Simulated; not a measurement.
# Sn3SeS2: a closer look at a trial structure, part 3 of 3

Aim: for this structure of Sn3SeS2, see whether it has a gap, which orbitals make up the states near it and how charge is shared, tighten the relaxation and compute its phonons.

DFT PBE, scalar-relativistic, plane waves, PAW. The steps go on from the part before.

## 4. Changed: dispersion d4, n_extra_bands 1

Contents of input.yaml:

```yaml
crystal:
  lattice:
    - [2.0871501213, -5.9604039692, 0.0]
    - [2.0871501213, 5.9604039692, 0.0]
    - [0.0, 0.0, 12.5466860967]
  atoms:
    - { symbol: Sn, position: [0.3729458186, 0.6270541814, 0.5759721945] }
    - { symbol: Sn, position: [0.3729458186, 0.6270541814, 0.9240278055] }
    - { symbol: Sn, position: [0.365675684, 0.634324316, 0.25] }
    - { symbol: Sn, position: [0.634324316, 0.365675684, 0.75] }
    - { symbol: Sn, position: [0.6270541814, 0.3729458186, 0.0759721945] }
    - { symbol: Sn, position: [0.6270541814, 0.3729458186, 0.4240278055] }
    - { symbol: Se, position: [0.135582479, 0.864417521, 0.25] }
    - { symbol: Se, position: [0.864417521, 0.135582479, 0.75] }
    - { symbol: S, position: [0.1550823564, 0.8449176436, 0.5854357419] }
    - { symbol: S, position: [0.1550823564, 0.8449176436, 0.9145642581] }
    - { symbol: S, position: [0.8449176436, 0.1550823564, 0.0854357419] }
    - { symbol: S, position: [0.8449176436, 0.1550823564, 0.4145642581] }
basis:
  ecutwfc: 420
kpoints:
  mp_grid: { grid: [10, 10, 4] }
hamiltonian:
  xc: pbe
  dispersion: d4
scf:
  occupations: { method: gaussian, width: 0.01 }
  n_extra_bands: 1
output:
  forces: true
  eigenvalues: true
  stress: true
```

Command:

```bash
$ dft run input.yaml --threads 4 --pin off --max-ram 8192MiB --backend cpu --events-out ev --progress --plain --runs-dir out
```

Standard output (excerpt; [...] marks lines left out):

```text
Warning: RAYON_NUM_THREADS=4 ignored (pool sized by the plan → 4); use --threads N
scf.n_extra_bands = 1 over 70 filled bands (N_el = 140.0): the run solves 71 bands
[...]
Pseudopotentials: kind: paw
Pseudopotential: Sn, paw, valence charge 14, recommended cutoff 420 eV (normal), Sn.paw
Pseudopotential: Se, paw, valence charge 16, recommended cutoff 420 eV (normal), Se.paw
Pseudopotential: S, paw, valence charge 6, recommended cutoff 420 eV (normal), S.paw
Functional definition: PBE
[...]
Crystal: 12 atoms, lattice volume = 312.168 Å³
[...]
WARN: dispersion: an atom stands within reach of a switch of its C6 between two reference coordination numbers of its element: through that C6 alone, e_disp changes by 0.025 eV or more while the distances to its neighbours run over a stretch of 0.05 Å that contains this geometry (sites [...]
  atom   2  Sn     0.00000000     0.06971526     0.02539204
  atom   3  Sn     0.00000000    -0.01519831     0.00000000
  atom   4  Sn     0.00000000     0.01519831     0.00000000
  atom   5  Sn     0.00000000    -0.06971526    -0.02539204
  atom   6  Sn     0.00000000    -0.06971526     0.02539204
  atom   7  Se     0.00000000     0.05652854     0.00000000
  atom   8  Se     0.00000000    -0.05652854     0.00000000
[...]
--- Stress (GPa, compression-positive) ---
       -0.290850       0.000000       0.000000
        0.000000      -1.010492       0.000000
        0.000000       0.000000       0.026032
  P = ⅓ Tr σ = -0.4251 GPa (-4.251 kbar)
--- Band table (eV; the first three rows and the last of 93) ---
[...]
```

It took 21 s on 4 threads of Intel Xeon 6975P-C (Granite Rapids), shared host; peak memory 1.9 GiB.

```tsv
run	ending	energy change	pressure (GPa)	gap (eV)	force (eV/Å)	cycles	time
step 3	converged	0	0.0	0.23	0.00	-	96 s
variant	converged	-372.5 meV/atom (offset of the dispersion model)	-0.4	0.23	0.30	7	21 s
```

Changing the dispersion term and band count moves the energy by -372.5 meV/atom, and the pressure goes from 0.0 to -0.4 GPa and the largest force goes from 0.00 to 0.30 eV/Å. The dispersion term adds attraction between atoms and pulls the pressure down.

## 5. Phonons on a q mesh

Contents of input.yaml:

```yaml
crystal:
  lattice:
    - [2.0871501213, -5.9604039692, 0.0]
    - [2.0871501213, 5.9604039692, 0.0]
    - [0.0, 0.0, 12.5466860967]
  atoms:
    - { symbol: Sn, position: [0.3729458186, 0.6270541814, 0.5759721945] }
    - { symbol: Sn, position: [0.3729458186, 0.6270541814, 0.9240278055] }
    - { symbol: Sn, position: [0.365675684, 0.634324316, 0.25] }
    - { symbol: Sn, position: [0.634324316, 0.365675684, 0.75] }
    - { symbol: Sn, position: [0.6270541814, 0.3729458186, 0.0759721945] }
    - { symbol: Sn, position: [0.6270541814, 0.3729458186, 0.4240278055] }
    - { symbol: Se, position: [0.135582479, 0.864417521, 0.25] }
    - { symbol: Se, position: [0.864417521, 0.135582479, 0.75] }
    - { symbol: S, position: [0.1550823564, 0.8449176436, 0.5854357419] }
    - { symbol: S, position: [0.1550823564, 0.8449176436, 0.9145642581] }
    - { symbol: S, position: [0.8449176436, 0.1550823564, 0.0854357419] }
    - { symbol: S, position: [0.8449176436, 0.1550823564, 0.4145642581] }
basis:
  ecutwfc: 420
kpoints:
  mp_grid: { grid: [10, 10, 4] }
hamiltonian:
  xc: pbe
scf:
  occupations: { method: gaussian, width: 0.01 }
output:
  eigenvalues: true
phonons:
  method: dfpt
  qmesh: [2, 2, 1]
  temperatures: { t_max: 1000, t_step: 100 }
  qpath:
    path:
      - [[0.0, 0.0, 0.0], [-0.5, 0.5, 0.0], [-0.28065462, 0.71934538, 0.0]]
      - [[0.28065462, 0.28065462, 0.0], [0.0, 0.0, 0.0], [0.0, 0.0, 0.5], [0.28065462, 0.28065462, 0.5]]
      - [[-0.28065462, 0.71934538, 0.5], [-0.5, 0.5, 0.5], [-0.5, 0.5, 0.0]]
      - [[0.0, 0.0, 0.0], [0.0, 0.5, 0.0], [0.0, 0.5, 0.5], [0.0, 0.0, 0.5], [-0.5, 0.5, 0.5]]
    npoints: 8
```

Command:

```bash
$ dft run input.yaml --threads 4 --pin off --max-ram 8192MiB --backend cpu --events-out ev --progress --plain --runs-dir out
```

Standard output:

```text
Warning: RAYON_NUM_THREADS=4 ignored (pool sized by the plan → 4); use --threads N
[... 10 set-up lines as earlier in the session ...]
Crystal: 12 atoms, lattice volume = 312.168 Å³
Basis set: ecut = 420 eV, 6077 PW (Γ), exchange–correlation on 90×90×180 points (8 copies of the dense FFT grid, shifted against one another)
Bands: 84, of which v1, the nominal top of the filled ones, is band 70 counted from 1 (69 counted from 0)
[... 1 set-up line as earlier in the session ...]
k-points: 93 of 400
[... 10 set-up lines as earlier in the session ...]
SCF iter   1: F=—  HF=-50696.859554 eV  |F-HF|=—  |Δ(HF+E_count)|=         —  Δρ=1.12e-3  dr2=2.99e-3  ethr=1.77e-3  ⟨swp⟩=6.4  Hψ=30100  notcnv=0  defer=60
preconditioner: auto → Resta (q_TF=auto, 2.387 Å⁻¹)  ε∞=3.0  [insulator: Δε(μ)=0.231 eV  Ē_g=16.270 eV  σ=0.010 eV  W_gap=1.00  n_scr=76 (ndim 8)  ℏωp=23.0 eV  f_vac=0.000  D(μ)=0.00/eV (n_scr^D=0)  ε∞_Penn≈3.0]
SCF iter   2: F=—  HF=-50696.856143 eV  |F-HF|=—  |Δ(HF+E_count)|=   3.41e-3  Δρ=6.54e-4  dr2=1.03e-3  ethr=2.13e-6  ⟨swp⟩=2.8  Hψ=16547  notcnv=0  defer=739
SCF iter   3: F=—  HF=-50696.856657 eV  |F-HF|=—  |Δ(HF+E_count)|=   5.13e-4  Δρ=2.77e-4  dr2=1.77e-4  ethr=7.39e-7  ⟨swp⟩=2.0  Hψ=13216  notcnv=0  defer=739
SCF iter   4: F=—  HF=-50696.856871 eV  |F-HF|=—  |Δ(HF+E_count)|=   2.15e-4  Δρ=5.80e-5  dr2=1.30e-5  ethr=1.27e-7  ⟨swp⟩=2.0  Hψ=9863  notcnv=0  defer=739
SCF iter   5: F=—  HF=-50696.856877 eV  |F-HF|=—  |Δ(HF+E_count)|=   5.14e-6  Δρ=2.45e-5  dr2=1.75e-6  ethr=9.32e-9  ⟨swp⟩=2.0  Hψ=13583  notcnv=0  defer=739
SCF iter   6: F=—  HF=-50696.856903 eV  |F-HF|=—  |Δ(HF+E_count)|=   2.67e-5  Δρ=1.00e-5  dr2=3.34e-7  ethr=1.25e-9  ⟨swp⟩=2.0  Hψ=13583  notcnv=0  defer=739
SCF iter   7: F=—  HF=-50696.856903 eV  |F-HF|=—  |Δ(HF+E_count)|=   1.84e-8  Δρ=1.58e-6  dr2=1.03e-8  ethr=2.39e-10  ⟨swp⟩=2.0  Hψ=12653  notcnv=0  defer=739
SCF iter   8: F=—  HF=-50696.856903 eV  |F-HF|=—  |Δ(HF+E_count)|=   5.17e-9  Δρ=4.90e-7  dr2=1.03e-9  ethr=7.39e-12  ⟨swp⟩=2.0  Hψ=12653  notcnv=0  defer=739
SCF iter   9: F=—  HF=-50696.856903 eV  |F-HF|=—  |Δ(HF+E_count)|=  8.73e-11  Δρ=1.42e-7  dr2=5.48e-11  ethr=1.00e-12  ⟨swp⟩=2.0  Hψ=13581  notcnv=0  defer=739
SCF iter  10: F=-50696.856903 eV  HF=-50696.856903 eV  |F-HF|=7.28e-12  |Δ(HF+E_count)|=  2.91e-11  Δρ=2.47e-8  dr2=2.39e-12  ethr=1.00e-12  ⟨swp⟩=11.7  Hψ=46459  notcnv=0
SCF 1 converged in 10 iterations: F = -50696.856903 eV  dr2 = 2.39e-12
NSCF: frozen V_eff on 93 k-points
NSCF: frozen V_eff on 117 k-points
DFPT response loops at q = (0, 0, 0) (fractional): preconditioner auto → Resta (q_TF=auto, 2.387 Å⁻¹)  ε∞=16.2 (no band partly filled); β = 1.00, the filter's whole step (`scf.mixing.beta` (0.50) is not read by the response loops at its default; to damp them type it under 1.00, their step now; it binds the ground state too); Broyden in place of MSR1
NSCF: frozen V_eff on 408 k-points
NSCF: frozen V_eff on 408 k-points
DFPT response loops at q = (0, -0.5, 0) (fractional): mixed as the last ones told, above
phonons.qmesh, q = [0.0000, -0.5000, 0.0000]: its response loops start from zero, take more passes and end by a threshold: the memory limit or budget leaves too little room for the subspace of the ground state's own states beside the solves, or none could be made (phonons.method)
```

Run time: 42 min. Hardware: 4 threads of Intel Xeon 6975P-C (Granite Rapids), shared host.

Time ran out before the run ended; nothing from it is used below.

## 6. Phonons at the zone centre

input.yaml: that of step 5 with these lines changed.

```diff
@@ -30,10 +30 @@
   method: dfpt
-  qmesh: [2, 2, 1]
-  temperatures: { t_max: 1000, t_step: 100 }
-  qpath:
-    path:
-      - [[0.0, 0.0, 0.0], [-0.5, 0.5, 0.0], [-0.28065462, 0.71934538, 0.0]]
-      - [[0.28065462, 0.28065462, 0.0], [0.0, 0.0, 0.0], [0.0, 0.0, 0.5], [0.28065462, 0.28065462, 0.5]]
-      - [[-0.28065462, 0.71934538, 0.5], [-0.5, 0.5, 0.5], [-0.5, 0.5, 0.0]]
-      - [[0.0, 0.0, 0.0], [0.0, 0.5, 0.0], [0.0, 0.5, 0.5], [0.0, 0.0, 0.5], [-0.5, 0.5, 0.5]]
-    npoints: 8
```

Command:

```bash
$ dft run input.yaml --threads 4 --pin off --max-ram 8192MiB --backend cpu --events-out ev --progress --plain --runs-dir out
```

Standard output:

```text
Warning: RAYON_NUM_THREADS=4 ignored (pool sized by the plan → 4); use --threads N
zone centre: on kpoints.mp_grid the ground state, and the responses unless they are solved on pairs of k-points, stand on 117 of the mesh's 400 k-points, reduced under 2 symmetry operations, with k and −k counted as one. Each operation leaves every solved displacement unchanged or reverses it
[... 10 set-up lines as earlier in the session ...]
Crystal: 12 atoms, lattice volume = 312.168 Å³
Basis set: ecut = 420 eV, 6077 PW (Γ), exchange–correlation on 90×90×180 points (8 copies of the dense FFT grid, shifted against one another)
Bands: 84, of which v1, the nominal top of the filled ones, is band 70 counted from 1 (69 counted from 0)
[... 1 set-up line as earlier in the session ...]
k-points: 117 of 400 (irreducible under 2 space group operations, time reversal used)
[... 10 set-up lines as earlier in the session ...]
SCF iter   1: F=—  HF=-50696.859525 eV  |F-HF|=—  |Δ(HF+E_count)|=         —  Δρ=1.12e-3  dr2=2.99e-3  ethr=1.77e-3  ⟨swp⟩=6.4  Hψ=37916  notcnv=0  defer=73
preconditioner: auto → Resta (q_TF=auto, 2.387 Å⁻¹)  ε∞=3.0  [insulator: Δε(μ)=0.231 eV  Ē_g=16.270 eV  σ=0.010 eV  W_gap=1.00  n_scr=76 (ndim 8)  ℏωp=23.0 eV  f_vac=0.000  D(μ)=0.00/eV (n_scr^D=0)  ε∞_Penn≈3.0]
SCF iter   2: F=—  HF=-50696.856143 eV  |F-HF|=—  |Δ(HF+E_count)|=   3.38e-3  Δρ=6.53e-4  dr2=1.03e-3  ethr=2.13e-6  ⟨swp⟩=2.9  Hψ=20836  notcnv=0  defer=929
SCF iter   3: F=—  HF=-50696.856658 eV  |F-HF|=—  |Δ(HF+E_count)|=   5.15e-4  Δρ=2.77e-4  dr2=1.76e-4  ethr=7.37e-7  ⟨swp⟩=2.0  Hψ=16628  notcnv=0  defer=929
SCF iter   4: F=—  HF=-50696.856871 eV  |F-HF|=—  |Δ(HF+E_count)|=   2.13e-4  Δρ=5.81e-5  dr2=1.30e-5  ethr=1.26e-7  ⟨swp⟩=2.0  Hψ=12409  notcnv=0  defer=929
SCF iter   5: F=—  HF=-50696.856877 eV  |F-HF|=—  |Δ(HF+E_count)|=   6.51e-6  Δρ=2.45e-5  dr2=1.74e-6  ethr=9.31e-9  ⟨swp⟩=2.0  Hψ=17089  notcnv=0  defer=929
SCF iter   6: F=—  HF=-50696.856903 eV  |F-HF|=—  |Δ(HF+E_count)|=   2.61e-5  Δρ=1.00e-5  dr2=3.33e-7  ethr=1.25e-9  ⟨swp⟩=2.0  Hψ=17089  notcnv=0  defer=929
SCF iter   7: F=—  HF=-50696.856903 eV  |F-HF|=—  |Δ(HF+E_count)|=   1.91e-8  Δρ=1.58e-6  dr2=1.03e-8  ethr=2.38e-10  ⟨swp⟩=2.0  Hψ=15919  notcnv=0  defer=929
SCF iter   8: F=—  HF=-50696.856903 eV  |F-HF|=—  |Δ(HF+E_count)|=   5.12e-9  Δρ=4.89e-7  dr2=1.03e-9  ethr=7.34e-12  ⟨swp⟩=2.0  Hψ=15919  notcnv=0  defer=929
SCF iter   9: F=—  HF=-50696.856903 eV  |F-HF|=—  |Δ(HF+E_count)|=  7.28e-11  Δρ=1.43e-7  dr2=5.52e-11  ethr=1.00e-12  ⟨swp⟩=2.0  Hψ=17087  notcnv=0  defer=929
SCF iter  10: F=-50696.856903 eV  HF=-50696.856903 eV  |F-HF|=3.64e-11  |Δ(HF+E_count)|=  5.09e-11  Δρ=2.47e-8  dr2=2.40e-12  ethr=1.00e-12  ⟨swp⟩=11.7  Hψ=58436  notcnv=0
SCF 1 converged in 10 iterations: F = -50696.856903 eV  dr2 = 2.40e-12
DFPT response loops at Γ: preconditioner auto → Resta (q_TF=auto, 2.387 Å⁻¹)  ε∞=16.2 (no band partly filled); β = 1.00, the filter's whole step (`scf.mixing.beta` (0.50) is not read by the response loops at its default; to damp them type it under 1.00, their step now; it binds the ground state too); Broyden in place of MSR1
the run's response loops start from zero, take more passes and end by a threshold: the memory limit or budget leaves too little room for the subspace of the ground state's own states beside the solves, or none could be made (phonons.method)
```

It took 14 min on 4 threads of Intel Xeon 6975P-C (Granite Rapids), shared host.

The run hit its time limit, so its numbers aren't used.

## 7. Results

This closing draws on all 3 parts.

| quantity | value |
| --- | --- |
| gap | 0.23 eV, direct on the path |

It has a gap of 0.23 eV, with the valence top at Y and the conduction bottom at Y on the path. Of the projected weight, the top eV of the valence band is S 3p (38 %) and Se 4p (25 %), and the lowest eV of the conduction band Sn 5p (71 %).

Spin-orbit coupling is left out, though the cell holds Sn; it can move the gap.
